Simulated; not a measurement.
# CH6AlFN2: geometry optimisation

Aim: relax CH6AlFN2 at this level.

Computed with an electronic-structure code. Level: RKS BHLYP-D4/def2-SVP.

## 1. The system as given

SMILES `C[NH][Al]([NH2])[F]`, 11 atoms, charge 0, spin multiplicity 1.

Atoms are counted from 1 here; the program's logs count them from 0.

Bond lengths: C1–N2 1.451 Å, C1–H6 1.116 Å, C1–H7 1.116 Å, C1–H8 1.111 Å, N2–Al3 1.782 Å, N2–H9 1.023 Å, Al3–N4 1.775 Å, Al3–F5 1.681 Å, N4–H10 1.022 Å, N4–H11 1.021 Å. Angles: N2–C1–H6 113.3°, N2–C1–H7 113.1°, N2–C1–H8 110.5°, H6–C1–H7 106.9°, H6–C1–H8 106.4°, H7–C1–H8 106.2°, C1–N2–Al3 128.5°, C1–N2–H9 112.5°, Al3–N2–H9 119.0°, N2–Al3–N4 123.2°, N2–Al3–F5 117.9°, N4–Al3–F5 118.9°, Al3–N4–H10 125.7°, Al3–N4–H11 124.2°, H10–N4–H11 110.1°.

Geometry (Å):

```mol
CH6AlFN2
  3D, bonds by distance, orders not assigned

 11 10  0  0  0  0  0  0  0  0999 V2000
   -0.8165   -1.3196    0.7093 C   0  0
   -1.0465   -0.2173   -0.2064 N   0  0
    0.0979    1.0415   -0.7360 Al  0  0
    1.7963    1.0896   -0.2224 N   0  0
   -0.4733    2.2428   -1.7634 F   0  0
   -0.9250   -2.3221    0.2302 H   0  0
   -1.5002   -1.3052    1.5910 H   0  0
    0.2159   -1.2780    1.1169 H   0  0
   -2.0014   -0.2064   -0.5743 H   0  0
    2.2631    0.3934    0.3616 H   0  0
    2.4548    1.8244   -0.4858 H   0  0
  1  2  8  0
  1  6  8  0
  1  7  8  0
  1  8  8  0
  2  3  8  0
  2  9  8  0
  3  4  8  0
  3  5  8  0
  4 10  8  0
  4 11  8  0
M  END
```

## 2. Relaxation

input.yaml

```yaml
crystal:
  periodic: [false, false, false]
  atoms:
    - { symbol: C, position_ang: [-0.816462, -1.319616, 0.70926] }
    - { symbol: "N", position_ang: [-1.046455, -0.217254, -0.206388] }
    - { symbol: Al, position_ang: [0.097945, 1.041469, -0.736004] }
    - { symbol: "N", position_ang: [1.79629, 1.089611, -0.222411] }
    - { symbol: F, position_ang: [-0.473344, 2.242764, -1.763427] }
    - { symbol: H, position_ang: [-0.924983, -2.32212, 0.23018] }
    - { symbol: H, position_ang: [-1.500228, -1.30522, 1.590991] }
    - { symbol: H, position_ang: [0.215889, -1.277997, 1.116945] }
    - { symbol: H, position_ang: [-2.001358, -0.206404, -0.574318] }
    - { symbol: H, position_ang: [2.263143, 0.3934, 0.361589] }
    - { symbol: H, position_ang: [2.454763, 1.824366, -0.485817] }
basis:
  gaussian: { orbitals: def2-SVP }
hamiltonian:
  xc: { name: BHLYP }
  dispersion: d4
output:
  forces: true
relax:
  f_tol: 0.003
  max_steps: 120
```

Started as:

```sh
> dft run input.yaml --threads 1 --pin off --max-ram 2560MiB --backend cpu --events-out ev --progress --plain --runs-dir out
```

Output (excerpt; [...] marks lines left out):

```text
Warning: RAYON_NUM_THREADS=1 ignored (pool sized by the plan → 1); use --threads N
[...]
Functional definition: BHLYP
[...]
1112 factors; integrals over basis functions are off by at most 3.1e-4 eV
[...]
mean field -13421.72803368 eV, -493.2394076636 hartree, gradient 1.4e-5 eV, S^2 0.000000; 0 other end points of the search recorded, 0 dependent functions left out
[...]
reference -13421.72820811 eV, -493.2394140740 hartree; 24, 24 occupied and 80, 80 virtual orbitals, 1112 factors
relax step   1: F+E_penalty+E_count = -13421.95751230 eV  Δ(F+E_penalty+E_count) = +0.000e0 eV  max|allowed force component| = 6.711e-1 eV/Å  Δτ_max = 0.0000 Å  (27 SCF iters, accepted)
[...]
relax step   3: F+E_penalty+E_count = -13422.01661491 eV  Δ(F+E_penalty+E_count) = -6.952e-3 eV  max|allowed force component| = 6.936e-2 eV/Å  Δτ_max = 0.0186 Å  (31 SCF iters, accepted)
[...]
relax step   5: F+E_penalty+E_count = -13422.01672540 eV  Δ(F+E_penalty+E_count) = -1.446e-5 eV  max|allowed force component| = 4.658e-2 eV/Å  Δτ_max = 0.0209 Å  (31 SCF iters, accepted)
[...]
relax step   7: F+E_penalty+E_count = -13422.01734607 eV  Δ(F+E_penalty+E_count) = -5.684e-5 eV  max|allowed force component| = 2.462e-3 eV/Å  Δτ_max = 0.0115 Å  (24 SCF iters, accepted)
[...]
relax step   8: F+E_penalty+E_count = -13422.01738911 eV  Δ(F+E_penalty+E_count) = -4.303e-5 eV  max|allowed force component| = 5.643e-3 eV/Å  Δτ_max = 0.0223 Å  (31 SCF iters, accepted)
[...]
relax step   9: F+E_penalty+E_count = -13422.01739320 eV  Δ(F+E_penalty+E_count) = -4.098e-6 eV  max|allowed force component| = 2.168e-3 eV/Å  Δτ_max = 0.0013 Å  (20 SCF iters, accepted)
1112 factors; integrals over basis functions are off by at most 2.9e-4 eV
mean field -13421.78645920 eV, -493.2415547620 hartree, gradient 4.5e-5 eV, S^2 0.000000; 1 other end points of the search recorded, 0 dependent functions left out
[...]
reference -13421.78663237 eV, -493.2415611257 hartree; 24, 24 occupied and 80, 80 virtual orbitals, 1112 factors
Total energy: -13422.01756637 eV, -493.2500477938 hartree
Atom 0 at    -0.812652    -1.323153     0.696665 Å, force     0.001645    -0.001317     0.001127 eV/Å
Atom 1 at    -1.031351    -0.212673    -0.196928 Å, force    -0.000852    -0.001908     0.000686 eV/Å
Atom 2 at     0.104082     1.022815    -0.723573 Å, force     0.001165     0.002168     0.000149 eV/Å
Atom 3 at     1.780282     1.098664    -0.210769 Å, force     0.000692    -0.000049     0.000301 eV/Å
Atom 4 at    -0.451466     2.182008    -1.766940 Å, force    -0.000547    -0.001473     0.000583 eV/Å
Atom 5 at    -0.982995    -2.295930     0.216557 Å, force    -0.000342     0.001891     0.000298 eV/Å
Atom 6 at    -1.451686    -1.283856     1.588774 Å, force     0.000455     0.000578    -0.001681 eV/Å
Atom 7 at     0.221777    -1.328267     1.053789 Å, force    -0.001272     0.000002    -0.000492 eV/Å
Atom 8 at    -1.977813    -0.182076    -0.541074 Å, force     0.000897     0.000433    -0.000224 eV/Å
Atom 9 at     2.237978     0.458968     0.415809 Å, force    -0.001637     0.000676    -0.001085 eV/Å
Atom 10 at     2.429045     1.806499    -0.511710 Å, force    -0.000205    -0.001000     0.000338 eV/Å
Dipole moment:     0.173981    -0.325218     0.298764 e Å
```

Run time: 34 s. Hardware: 1 thread of Intel Xeon Platinum 8488C (Sapphire Rapids), shared host; peak memory 0.23 GiB.

The steps of the relaxation:

| step | energy from step 1 (eV) | largest force component (eV/Å) |
| --- | --- | --- |
| 1 | 0.0000 | 0.6711 |
| 2 | -0.0522 | 0.2984 |
| 3 | -0.0591 | 0.0694 |
| 4 | -0.0592 | 0.0582 |
| 5 | -0.0592 | 0.0466 |
| 6 | -0.0598 | 0.0032 |
| 7 | -0.0598 | 0.0025 |
| 8 | -0.0599 | 0.0056 |
| 9 | -0.0599 | 0.0022 |

Bond lengths before and after, largest changes first:

| bond | before (Å) | after (Å) | change (Å) |
| --- | --- | --- | --- |
| Al3–F5 | 1.681 | 1.656 | -0.025 |
| N2–Al3 | 1.782 | 1.759 | -0.023 |
| Al3–N4 | 1.775 | 1.755 | -0.020 |
| C1–H6 | 1.116 | 1.098 | -0.018 |
| C1–H7 | 1.116 | 1.098 | -0.018 |
| C1–H8 | 1.111 | 1.094 | -0.016 |
| N4–H10 | 1.022 | 1.006 | -0.016 |
| N2–H9 | 1.023 | 1.008 | -0.016 |

## 3. Outcome

| quantity | value |
| --- | --- |
| energy gained | 0.0599 eV |
| root mean square move | 0.053 Å |
| dipole moment | 2.28 D |

**Reading.** Bond lengths: C1–N2 1.442 Å, C1–H6 1.098 Å, C1–H7 1.098 Å, C1–H8 1.094 Å, N2–Al3 1.759 Å, N2–H9 1.008 Å, Al3–N4 1.755 Å, Al3–F5 1.656 Å, N4–H10 1.006 Å, N4–H11 1.006 Å. Angles: N2–C1–H6 112.8°, N2–C1–H7 112.8°, N2–C1–H8 110.4°, H6–C1–H7 107.3°, H6–C1–H8 106.6°, H7–C1–H8 106.6°, C1–N2–Al3 128.9°, C1–N2–H9 112.2°, Al3–N2–H9 118.9°, N2–Al3–N4 124.0°, N2–Al3–F5 117.6°, N4–Al3–F5 118.3°, Al3–N4–H10 126.1°, Al3–N4–H11 124.0°, H10–N4–H11 109.9°. No frequencies were computed here.
